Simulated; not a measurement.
# YN: restoring forces

Aim: deform YN (atom 1 (Y) moved by (0.030, 0.000, 0.000) Å) and compute stress, forces and field gradients with LAPW, PAW and all-electron datasets made for the crystal.

Method: DFT PBE, scalar-relativistic.

1 further run of the same task is left out (set aside as unsound or not needed).

**1. The system as given**

Symmetry: Fm-3m, No. 225, cubic system. Conventional cell: a = 4.905 Å, b = 4.905 Å, c = 4.905 Å, α = 90.00°, β = 90.00°, γ = 90.00°. Y (site symmetry m-3m) is surrounded by 6 N at 2.45 Å. N (site symmetry m-3m) has 6 Y at 2.45 Å as nearest neighbours.

As a file:

```cif
data_structure
_symmetry_space_group_name_H-M 'Fm-3m'
_symmetry_Int_Tables_number 225
_cell_length_a 4.9054
_cell_length_b 4.9054
_cell_length_c 4.9054
_cell_angle_alpha 90.000
_cell_angle_beta 90.000
_cell_angle_gamma 90.000
_cell_volume 118.04
loop_
_atom_site_label
_atom_site_type_symbol
_atom_site_symmetry_multiplicity
_atom_site_Wyckoff_symbol
_atom_site_fract_x
_atom_site_fract_y
_atom_site_fract_z
_atom_site_occupancy
Y1 Y 4 a 0.00000 0.00000 0.00000 1
N1 N 4 b 0.50000 0.00000 0.00000 1
```

The file gives the conventional cell by its symmetry; the runs use the cell typed in the input.

Atoms are numbered in the order of the input: Y1, N2.

**2. The deformed structure**

Space group Fm-3m before, I4mm after.

**3. All-electron LAPW**

Contents of input.yaml:

```yaml
crystal:
  lattice:
    - [0.0, 2.4526786639, 2.4526786639]
    - [2.4526786639, 0.0, 2.4526786639]
    - [2.4526786639, 2.4526786639, 0.0]
  atoms:
    - { symbol: "Y", position: [-0.0061157624, 0.0061157624, 0.0061157624] }
    - { symbol: "N", position: [0.5, 0.5, 0.5] }
kpoints:
  mp_grid: { grid: [15, 15, 15] }
scf:
  occupations: { method: fermi_dirac, width: 0.03 }
hamiltonian:
  xc: pbe
  pseudopotentials: { kind: all_electron, lapw: { basis_error: 0.00025 } }
output:
  forces: true
  stress: true
  eigenvalues: true
```

The log of the run, cut to the lines that bear on the results:

```text
LAPW: plane waves up to 8.689 Å⁻¹, error target 2.5e-4 eV per atom; small_component_spin mean_spin; N in spheres of 1.131 Å, 7 of its electrons in bands, Dirac shells []; Y in spheres of 1.292 Å, 29 of its electrons in bands, Dirac shells []
[...]
Pseudopotentials: kind: all_electron
Pseudopotential: Y, LAPW, valence charge 29, Koelling and Harmon's equation, gaussian nucleus
Pseudopotential: N, LAPW, valence charge 7, Koelling and Harmon's equation, gaussian nucleus
Functional definition: PBE
[...]
Crystal: 2 atoms, lattice volume = 29.509 Å³
Basis set: ecut = 287.6311451760329 eV, 331 PW (Γ), exchange–correlation at level 2
Bands: 22, of which v1, the nominal top of the filled ones, is band 18 counted from 1 (17 counted from 0)
Symmetry: 8 space group operations
Space group: I4mm (ITA 107), of the structure as read, at distance tolerance 3.1e-5 Å
k-points: 288 of 3375 (time reversal used)
[...]
SCF iter   1: F=—  HF=-93615.242916 eV  |F-HF|=—  |Δ(HF+E_count)|=         —  Δρ=1.09e-1  dr2=5.26e0  ethr=1.46e-2  ⟨swp⟩=2.0  Hψ=42220  notcnv=0
[...]
the basis was enlarged: its passes take 262.6 KiB over the memory plan, 1 of 1 planned eigensolver slots
[...]
SCF iter   9: F=-93612.860930 eV  HF=-93612.860930 eV  |F-HF|=1.16e-10  |Δ(HF+E_count)|=   2.47e-8  Δρ=7.62e-7  dr2=2.06e-10  ethr=2.88e-10  ⟨swp⟩=2.8  Hψ=19416  notcnv=0
[...]
SCF converged after 9 iterations
Free energy (F): -93612.860930 eV
[...]
E sigma→0 (E₀):  -93612.860924 eV
Entropy (-TS):   -0.000012 eV (-0.006 meV/atom)
Fermi energy:    13.607359 eV
[...]
--- Forces (eV/Å), atoms counted from 1 ---
  atom   1  Y     -0.04215479    -0.00000000     0.00000000
  atom   2  N      0.04214448     0.00000000     0.00000000
[...]
--- Stress (GPa, compression-positive) ---
        0.219942       0.000000       0.000000
        0.000000       0.037828       0.000000
        0.000000       0.000000       0.037828
  P = ⅓ Tr σ = 0.0985 GPa (0.985 kbar)
--- Band table (eV; the first three rows and the last of 288) ---
  k-point 0: bands = ["-361.2969", "-347.8232", "-265.5313", "-265.5313", "-265.5311", "-130.1461", "-130.1460", "-130.1460", "-130.1378", "-130.1377", "-27.3446", "-7.0070", "-7.0069", "-7.0069", "0.6302", "13.4849", "13.4849", "13.4858", "16.6227", "16.6313", "16.6313", "17.5757"]
[...]
```

It took 33 s on 1 thread, shared host.

Read from it: pressure 0.10 GPa; gap on the k mesh 0.24 eV (an odd mesh misses the zone boundary); largest force 0.042 eV/Å.

**4. PAW on the default files**

input.yaml: that of step 3 with these lines changed.

```diff
@@ -14,3 +14,3 @@
   xc: pbe
-  pseudopotentials: { kind: all_electron, lapw: { basis_error: 0.00025 } }
+  pseudopotentials: { kind: paw }
 output:
@@ -19 +19,2 @@
   eigenvalues: true
+  efg: { contact_densities: true }
```

The log of the run, cut to the lines that bear on the results:

```text
Y: output.efg is read without spin–orbit coupling, which moves field gradients at and beside such atoms by some per cent and up to a factor of two; PAW files take it under magnetization.noncollinear and magnetization.spin_orbit
[...]
Pseudopotentials: kind: paw
Pseudopotential: Y, paw, valence charge 11, recommended cutoff 420 eV (normal)
Pseudopotential: N, paw, valence charge 5, recommended cutoff 420 eV (normal)
[... 1 set-up line as earlier in the session ...]
[...]
Crystal: 2 atoms, lattice volume = 29.509 Å³
Basis set: ecut = 420 eV, 561 PW (Γ), exchange–correlation on 48×48×48 points (8 copies of the dense FFT grid, shifted against one another)
Bands: 12, of which v1, the nominal top of the filled ones, is band 8 counted from 1 (7 counted from 0)
[... 2 set-up lines as earlier in the session ...]
[...]
Fermi energy:    11.944746 eV
[...]
--- Forces (eV/Å), atoms counted from 1 ---
  atom   1  Y     -0.04225378    -0.00000000     0.00000000
  atom   2  N      0.04225503     0.00000000     0.00000000
[...]
--- Stress (GPa, compression-positive) ---
        0.190627       0.000000       0.000000
        0.000000       0.008321       0.000000
        0.000000       0.000000       0.008321
  P = ⅓ Tr σ = 0.0691 GPa (0.691 kbar)
--- PAW observables at the nuclei: V_zz in 10²¹ V/m², potentials from the cell's mean, atoms counted from 1 ---
  atom   1  Y  V_zz =    -0.063770   η = 0.0000   by run symmetry: allowed
            electrostatic potential = -5719.244506 V   contact ρ = 443891.861842 e/Å³
  atom   2  N  V_zz =    -0.026439   η = 0.0000   by run symmetry: allowed
            electrostatic potential = -520.516720 V   contact ρ = 1415.563293 e/Å³
--- Band table (eV; the first three rows and the last of 288) ---
  k-point 0: bands = ["-29.0080", "-8.6702", "-8.6700", "-8.6700", "-1.0352", "11.8214", "11.8214", "11.8222", "14.9609", "14.9695", "14.9695", "15.9072"]
[...]
```

Wall time 3.7 s (1 thread, shared host).

This run gives: pressure 0.07 GPa; gap on the k mesh 0.24 eV (an odd mesh misses the zone boundary); largest force 0.042 eV/Å; Vzz Y1 -0.06 (η = 0.00), N2 -0.03 (η = 0.00) (10²¹ V/m²).

**5. Datasets made for this crystal**

input.yaml: that of step 4 with these lines changed.

```diff
@@ -14,3 +14,3 @@
   xc: pbe
-  pseudopotentials: { kind: paw }
+  pseudopotentials: { kind: all_electron, datasets: crystal }
 output:
```

The log of the run, cut to the lines that bear on the results:

```text
[...]
Y: output.efg is read without spin–orbit coupling, which moves field gradients at and beside such atoms by some per cent and up to a factor of two; PAW files take it under magnetization.noncollinear and magnetization.spin_orbit
[...]
[... 1 set-up line as earlier in the session ...]
Pseudopotential: Y, paw, valence charge 11, recommended cutoff 280 eV (normal), Koelling and Harmon's equation, gaussian nucleus
Pseudopotential: N, paw, valence charge 5, recommended cutoff 280 eV (normal), Koelling and Harmon's equation, gaussian nucleus
[... 1 set-up line as earlier in the session ...]
[...]
Crystal: 2 atoms, lattice volume = 29.509 Å³
Basis set: ecut = 280 eV, 331 PW (Γ), exchange–correlation on 40×40×40 points (8 copies of the dense FFT grid, shifted against one another)
Bands: 12, of which v1, the nominal top of the filled ones, is band 8 counted from 1 (7 counted from 0)
[... 1 set-up line as earlier in the session ...]
[...]
--- Forces (eV/Å), atoms counted from 1 ---
  atom   1  Y     -0.04214732    -0.00000000     0.00000000
  atom   2  N      0.04222154     0.00000000     0.00000000
[...]
--- Stress (GPa, compression-positive) ---
        0.220534       0.000000       0.000000
        0.000000       0.038327       0.000000
        0.000000       0.000000       0.038327
  P = ⅓ Tr σ = 0.0991 GPa (0.991 kbar)
--- PAW observables at the nuclei: V_zz in 10²¹ V/m², potentials from the cell's mean, atoms counted from 1 ---
  atom   1  Y  V_zz =    -0.062802   η = 0.0000   by run symmetry: allowed
            electrostatic potential = -5719.148339 V   contact ρ = 443960.793669 e/Å³
  atom   2  N  V_zz =    -0.026409   η = 0.0000   by run symmetry: allowed
            electrostatic potential = -520.582307 V   contact ρ = 1415.823270 e/Å³
--- Band table (eV; the first three rows and the last of 288) ---
  k-point 0: bands = ["-27.3448", "-7.0072", "-7.0071", "-7.0071", "0.6303", "13.4849", "13.4849", "13.4858", "16.6226", "16.6312"]
[...]
```

Wall time 14 s (1 thread, shared host).

This run gives: pressure 0.10 GPa; largest force 0.042 eV/Å; Vzz Y1 -0.06 (η = 0.00), N2 -0.03 (η = 0.00) (10²¹ V/m²).

**6. Stress and forces compared**

Stress (GPa, compression positive):

| method | xx | yy | zz | yz | xz | xy |
| --- | --- | --- | --- | --- | --- | --- |
| LAPW | 0.22 | 0.04 | 0.04 | 0.00 | 0.00 | 0.00 |
| PAW | 0.19 | 0.01 | 0.01 | 0.00 | 0.00 | 0.00 |
| crystal datasets | 0.22 | 0.04 | 0.04 | 0.00 | 0.00 | 0.00 |

Forces (eV/Å):

| atom | LAPW x | LAPW y | LAPW z | PAW x | PAW y | PAW z | crystal datasets x | crystal datasets y | crystal datasets z |
| --- | --- | --- | --- | --- | --- | --- | --- | --- | --- |
| Y1 | -0.042 | 0.000 | 0.000 | -0.042 | 0.000 | 0.000 | -0.042 | 0.000 | 0.000 |
| N2 | 0.042 | 0.000 | 0.000 | 0.042 | 0.000 | 0.000 | 0.042 | 0.000 | 0.000 |

| method | pressure (GPa) | gap on the k mesh (eV) | largest force (eV/Å) | Vzz Y1 (10²¹ V/m²) | Vzz N2 (10²¹ V/m²) | SCF cycles, all passes | time |
| --- | --- | --- | --- | --- | --- | --- | --- |
| LAPW | 0.10 | 0.24 | 0.042 | – | – | 9 | 33 s |
| PAW | 0.07 | 0.24 | 0.042 | -0.06 | -0.03 | 6 | 3.7 s |
| crystal datasets | 0.10 | – | 0.042 | -0.06 | -0.03 | 9 | 14 s |

**7. Results**

| quantity | value |
| --- | --- |
| pressure | LAPW 0.10, PAW 0.07, crystal datasets 0.10 GPa |
| largest shear or deviatoric stress (LAPW) | 0.12 GPa |
| force on Y1 along the move | -0.042 eV/Å |

**Reading.** Y1 feels a force against its move, a stiffness of 1.41 eV/Å² with all periodic images moving together. No run of the undeformed cell stands beside it, so the pressure holds what the given cell had before the change. PAW: stress within 0.03 GPa of LAPW, forces within 1 meV/Å. Crystal datasets: stress within 0.01 GPa of LAPW, forces within 1 meV/Å.
